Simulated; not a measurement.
# A P vacancy in chalcopyrite CdGeP2, 63 atoms, charge +3

Aim: the barrier for an atom's jump, from a relaxed start and a climbing-image band; single points by other levels frame it (PBEsol and HSE06).

Method: density functional theory, PAW datasets, plane waves.

### Step 1. The system as built

63 atoms (16 Cd, 16 Ge, 31 P); a = 11.427 Å, b = 11.427 Å, c = 10.838 Å, α = 90.00°, β = 90.00°, γ = 90.01°. All atoms were shaken off their sites by about 0.02 Å along each axis; atoms next to an added one may be pushed further to make room. Defect site 1: (0.610, 0.625, 0.625).

The runs, in order: (2) PBEsol relaxation at the single k point (¼, ¼, ¼), on 1 × NVIDIA GB200 with 8 threads of Arm Neoverse-V2; (3) HSE06 single point at the single k point (¼, ¼, ¼), on 1 × NVIDIA GB200 with 8 threads of Arm Neoverse-V2; (4) PBEsol band at the single k point (¼, ¼, ¼), on 1 × NVIDIA GB200 with 8 threads of Arm Neoverse-V2; (5) HSE06 single point at the single k point (¼, ¼, ¼), on 1 × NVIDIA GB200 with 8 threads of Arm Neoverse-V2.

### Step 2. Relaxing the atoms with PBEsol

in.yaml

```yaml
crystal:
  lattice:
    - [11.426898, -0.000724, -0.000256]
    - [-0.000724, 11.426898, -0.000256]
    - [-0.000241, -0.000241, 10.837873]
  atoms:
    - { symbol: Cd, position: [0.002181, 0.999166, 0.000339] }
    - { symbol: Cd, position: [0.002208, 0.500624, 0.998281] }
    - { symbol: Cd, position: [0.498193, 0.998596, 0.002104] }
    - { symbol: Cd, position: [0.501377, 0.501052, 0.998509] }
    - { symbol: Cd, position: [0.999878, 0.250391, 0.247566] }
    - { symbol: Cd, position: [0.001188, 0.750107, 0.251995] }
    - { symbol: Cd, position: [0.501707, 0.248813, 0.251612] }
    - { symbol: Cd, position: [0.499964, 0.751805, 0.252134] }
    - { symbol: Cd, position: [0.248931, 0.001854, 0.751712] }
    - { symbol: Cd, position: [0.251807, 0.502360, 0.747996] }
    - { symbol: Cd, position: [0.747503, 0.003411, 0.749838] }
    - { symbol: Cd, position: [0.748368, 0.498461, 0.750287] }
    - { symbol: Cd, position: [0.250668, 0.253153, 0.494890] }
    - { symbol: Cd, position: [0.248868, 0.750020, 0.502295] }
    - { symbol: Cd, position: [0.750891, 0.252277, 0.501039] }
    - { symbol: Cd, position: [0.747945, 0.751401, 0.496889] }
    - { symbol: Ge, position: [0.997949, 0.000430, 0.501345] }
    - { symbol: Ge, position: [0.001875, 0.497252, 0.499800] }
    - { symbol: Ge, position: [0.497967, 0.000348, 0.501278] }
    - { symbol: Ge, position: [0.499469, 0.498011, 0.499771] }
    - { symbol: Ge, position: [0.251022, 0.997517, 0.248494] }
    - { symbol: Ge, position: [0.251369, 0.500334, 0.253461] }
    - { symbol: Ge, position: [0.750987, 0.998830, 0.251137] }
    - { symbol: Ge, position: [0.747748, 0.496834, 0.248786] }
    - { symbol: Ge, position: [0.252842, 0.248686, 0.002072] }
    - { symbol: Ge, position: [0.248407, 0.747245, 0.999590] }
    - { symbol: Ge, position: [0.748714, 0.248756, 0.002856] }
    - { symbol: Ge, position: [0.748127, 0.748867, 0.000557] }
    - { symbol: Ge, position: [0.000467, 0.250899, 0.749037] }
    - { symbol: Ge, position: [0.000189, 0.748023, 0.749107] }
    - { symbol: Ge, position: [0.499711, 0.248858, 0.751526] }
    - { symbol: Ge, position: [0.499435, 0.750060, 0.751994] }
    - { symbol: P, position: [0.137824, 0.127059, 0.127270] }
    - { symbol: P, position: [0.141017, 0.623703, 0.125506] }
    - { symbol: P, position: [0.639317, 0.123057, 0.124513] }
    - { symbol: P, position: [0.642578, 0.626128, 0.125282] }
    - { symbol: P, position: [0.109709, 0.124818, 0.622910] }
    - { symbol: P, position: [0.109329, 0.624497, 0.624901] }
    - { symbol: P, position: [0.610680, 0.125228, 0.624350] }
    - { symbol: P, position: [0.362250, 0.372370, 0.127955] }
    - { symbol: P, position: [0.360050, 0.872428, 0.127474] }
    - { symbol: P, position: [0.861024, 0.375757, 0.124676] }
    - { symbol: P, position: [0.857454, 0.874550, 0.126176] }
    - { symbol: P, position: [0.374565, 0.112067, 0.376268] }
    - { symbol: P, position: [0.376547, 0.608828, 0.375285] }
    - { symbol: P, position: [0.877591, 0.111896, 0.374541] }
    - { symbol: P, position: [0.875838, 0.607999, 0.379452] }
    - { symbol: P, position: [0.127358, 0.385206, 0.374555] }
    - { symbol: P, position: [0.124834, 0.889441, 0.377132] }
    - { symbol: P, position: [0.625546, 0.390883, 0.373679] }
    - { symbol: P, position: [0.621728, 0.892112, 0.374757] }
    - { symbol: P, position: [0.125383, 0.361764, 0.874139] }
    - { symbol: P, position: [0.124046, 0.860036, 0.875788] }
    - { symbol: P, position: [0.624947, 0.357311, 0.874859] }
    - { symbol: P, position: [0.625916, 0.862191, 0.874521] }
    - { symbol: P, position: [0.387582, 0.377682, 0.625799] }
    - { symbol: P, position: [0.389731, 0.871878, 0.626090] }
    - { symbol: P, position: [0.892532, 0.374944, 0.627198] }
    - { symbol: P, position: [0.889651, 0.876895, 0.622237] }
    - { symbol: P, position: [0.374084, 0.143046, 0.873881] }
    - { symbol: P, position: [0.372587, 0.642106, 0.871315] }
    - { symbol: P, position: [0.873674, 0.140449, 0.876141] }
    - { symbol: P, position: [0.872449, 0.639666, 0.876710] }
  symmetry: { detect: false }
kpoints:
  mp_grid: { grid: [1, 1, 1], shift: [0.25, 0.25, 0.25] }
hamiltonian:
  xc: pbesol
total_charge: 3
scf:
  occupations: { method: fermi_dirac, width: 0.01 }
relax:
  f_tol: 0.03
  max_steps: 80
  escape_saddle: false
  adjacent_minimum: "off"
output:
  forces: true
  eigenvalues: true
  populations: true
  charged_corrections: { epsilon: 13 }
```

Launch:

```bash
$ dft run in.yaml --threads 8 --pin off --max-ram 118750MiB --runs-dir r --events-out ev --progress --plain --backend cuda --devices 0, --max-vram 170GiB
```

The log of this run was not kept. Its report gave:

```tsv
item	value
plane waves	27593
k points	1
bands	418
electrons	696
SCF iterations of the last step	5
free energy (eV)	-221970.1898
E at zero smearing (eV)	-221970.1898
Fermi energy (eV)	8.032
largest force (eV/Å)	0.032 on atom 45
monopole term (eV)	1.258
```

Wall time 6.2 s (1 × NVIDIA GB200 with 8 threads of Arm Neoverse-V2, shared host); peak host memory 2 GiB.

Step by step:

```tsv
accepted step	energy change (eV)	largest force component (eV/Å)	SCF cycles
1	0.000	0.745	9
2	-0.508	0.332	7
3	-0.736	0.510	8
4	-0.935	0.363	6
5	-1.060	0.323	5
6	-1.107	0.243	5
7	-1.128	0.026	4
8	-1.128	0.026	5
```

Largest shifts, less the median shift:

```tsv
atom	shift (Å)	dx	dy	dz
Ge20	0.603	-0.244	-0.400	-0.380
Ge32	0.519	-0.183	0.375	0.308
Cd16	0.429	0.318	0.236	-0.165
Cd12	0.422	0.304	-0.201	0.213
Ge22	0.147	-0.084	-0.041	-0.113
P50	0.138	0.119	-0.069	0.002
Cd15	0.137	0.036	-0.130	0.022
P59	0.135	0.052	0.066	0.105
```

The shell about the vacant site (Å):

```tsv
atom	before (Å)	after (Å)	own shift (Å)
Ge32	2.353	2.861	0.517
Cd12	2.536	2.952	0.419
Ge20	2.355	2.958	0.608
Cd16	2.548	2.968	0.426
P57	3.782	3.764	0.068
P56	3.802	3.796	0.033
```

Top filled level 7.601 eV, lowest empty level 8.462 eV: 0.86 eV apart at the single k point (¼, ¼, ¼). This point lies off Γ, so the spacing can exceed the gap by much.

### Step 3. Single point with HSE06

in.yaml

```yaml
crystal:
  lattice:
    - [11.426898, -0.000724, -0.000256]
    - [-0.000724, 11.426898, -0.000256]
    - [-0.000241, -0.000241, 10.837873]
  atoms:
    - { symbol: Cd, position: [0.999111, 0.000970, 0.003998] }
    - { symbol: Cd, position: [0.997208, 0.501738, 0.995994] }
    - { symbol: Cd, position: [0.494281, 0.006254, 0.007385] }
    - { symbol: Cd, position: [0.496702, 0.500856, 0.001909] }
    - { symbol: Cd, position: [0.999321, 0.248627, 0.248644] }
    - { symbol: Cd, position: [0.998816, 0.748650, 0.255496] }
    - { symbol: Cd, position: [0.498927, 0.247114, 0.250391] }
    - { symbol: Cd, position: [0.498715, 0.747408, 0.251191] }
    - { symbol: Cd, position: [0.248829, 0.996593, 0.751062] }
    - { symbol: Cd, position: [0.248535, 0.505822, 0.751702] }
    - { symbol: Cd, position: [0.753547, 0.007521, 0.754001] }
    - { symbol: Cd, position: [0.774622, 0.480674, 0.769687] }
    - { symbol: Cd, position: [0.247054, 0.251599, 0.500122] }
    - { symbol: Cd, position: [0.247247, 0.743869, 0.500311] }
    - { symbol: Cd, position: [0.753710, 0.240680, 0.502801] }
    - { symbol: Cd, position: [0.775449, 0.771827, 0.481374] }
    - { symbol: Ge, position: [0.004035, 0.001253, 0.499731] }
    - { symbol: Ge, position: [0.001531, 0.498401, 0.499082] }
    - { symbol: Ge, position: [0.500446, 0.001504, 0.500794] }
    - { symbol: Ge, position: [0.477765, 0.462776, 0.464465] }
    - { symbol: Ge, position: [0.249861, 0.001422, 0.251199] }
    - { symbol: Ge, position: [0.243630, 0.496553, 0.242740] }
    - { symbol: Ge, position: [0.749543, 0.999802, 0.250120] }
    - { symbol: Ge, position: [0.750440, 0.502166, 0.243177] }
    - { symbol: Ge, position: [0.249914, 0.249219, 0.998093] }
    - { symbol: Ge, position: [0.245811, 0.752802, 0.005412] }
    - { symbol: Ge, position: [0.749597, 0.253244, 0.998556] }
    - { symbol: Ge, position: [0.750348, 0.750428, 0.005663] }
    - { symbol: Ge, position: [0.004869, 0.249089, 0.750528] }
    - { symbol: Ge, position: [0.001987, 0.752188, 0.750449] }
    - { symbol: Ge, position: [0.501173, 0.247549, 0.747538] }
    - { symbol: Ge, position: [0.483108, 0.782715, 0.780203] }
    - { symbol: P, position: [0.140264, 0.125075, 0.124790] }
    - { symbol: P, position: [0.133917, 0.624881, 0.123925] }
    - { symbol: P, position: [0.641235, 0.126343, 0.124863] }
    - { symbol: P, position: [0.636697, 0.624998, 0.123877] }
    - { symbol: P, position: [0.113840, 0.123666, 0.625363] }
    - { symbol: P, position: [0.106903, 0.623863, 0.625250] }
    - { symbol: P, position: [0.610692, 0.122488, 0.625628] }
    - { symbol: P, position: [0.359598, 0.372564, 0.123967] }
    - { symbol: P, position: [0.359561, 0.874018, 0.128699] }
    - { symbol: P, position: [0.860950, 0.375062, 0.123422] }
    - { symbol: P, position: [0.860825, 0.874267, 0.127837] }
    - { symbol: P, position: [0.373833, 0.110689, 0.377497] }
    - { symbol: P, position: [0.370323, 0.604453, 0.368735] }
    - { symbol: P, position: [0.876951, 0.107265, 0.372955] }
    - { symbol: P, position: [0.871343, 0.605720, 0.377438] }
    - { symbol: P, position: [0.123280, 0.388145, 0.372904] }
    - { symbol: P, position: [0.126960, 0.888080, 0.375716] }
    - { symbol: P, position: [0.635639, 0.384635, 0.373579] }
    - { symbol: P, position: [0.621562, 0.888136, 0.374504] }
    - { symbol: P, position: [0.126437, 0.362240, 0.874530] }
    - { symbol: P, position: [0.123660, 0.861132, 0.877579] }
    - { symbol: P, position: [0.620090, 0.362341, 0.873630] }
    - { symbol: P, position: [0.630613, 0.868791, 0.882010] }
    - { symbol: P, position: [0.389408, 0.376760, 0.628003] }
    - { symbol: P, position: [0.389969, 0.870003, 0.620169] }
    - { symbol: P, position: [0.893791, 0.368328, 0.620274] }
    - { symbol: P, position: [0.893894, 0.882461, 0.631716] }
    - { symbol: P, position: [0.373958, 0.139125, 0.871626] }
    - { symbol: P, position: [0.373469, 0.643951, 0.878729] }
    - { symbol: P, position: [0.878106, 0.143652, 0.878190] }
    - { symbol: P, position: [0.871876, 0.645989, 0.872430] }
  symmetry: { detect: false }
kpoints:
  mp_grid: { grid: [1, 1, 1], shift: [0.25, 0.25, 0.25] }
hamiltonian:
  xc: hse06
total_charge: 3
scf:
  occupations: { method: fermi_dirac, width: 0.01 }
output:
  forces: true
  eigenvalues: true
  populations: true
  charged_corrections: { epsilon: 13 }
  eigenstates: { kpoints: [[0.25, 0.25, 0.25]], e_range: [-6.0, 6.0], localisation: true }
```

Launch:

```bash
$ dft run in.yaml --threads 8 --pin off --max-ram 118750MiB --runs-dir r --events-out ev --progress --plain --backend cuda --devices 0, --max-vram 170GiB
```

The log of this run was not kept. Its report gave:

```tsv
item	value
plane waves	27593
k points	1
bands	418
electrons	696
SCF iterations	28
outer exchange loops	3
free energy (eV)	-224335.4214
E at zero smearing (eV)	-224335.4214
Fermi energy (eV)	7.988
largest force (eV/Å)	0.363 on atom 57
monopole term (eV)	1.258
```

Run time: 28 s. Hardware: 1 × NVIDIA GB200 with 8 threads of Arm Neoverse-V2, shared host; peak host memory 4.6 GiB.

Top filled level 7.259 eV, lowest empty level 8.717 eV: 1.46 eV apart at the single k point (¼, ¼, ¼). This point lies off Γ, so the spacing can exceed the gap by much.

The states next to the gap (eigenstates.tsv), from the top filled level:

```tsv
level (eV)	spin	filling	atoms sharing it	main element	its share	largest atom
-0.43	both	2.00	39.1	P	0.72	–
-0.37	both	2.00	36.1	P	0.73	–
-0.29	both	2.00	29.3	P	0.73	–
-0.24	both	2.00	33.8	P	0.74	–
-0.21	both	2.00	43.8	P	0.73	–
0.00	both	2.00	40.5	P	0.75	–
1.46	both	0.00	11.6	Ge	0.43	Ge32 (0.24)
1.69	both	0.00	8.3	Ge	0.51	Ge20 (0.31)
```

The largest force by HSE06 is 0.36 eV/Å, on P57: the geometry is not this level's minimum.

(Continued in part 2 of 2.)
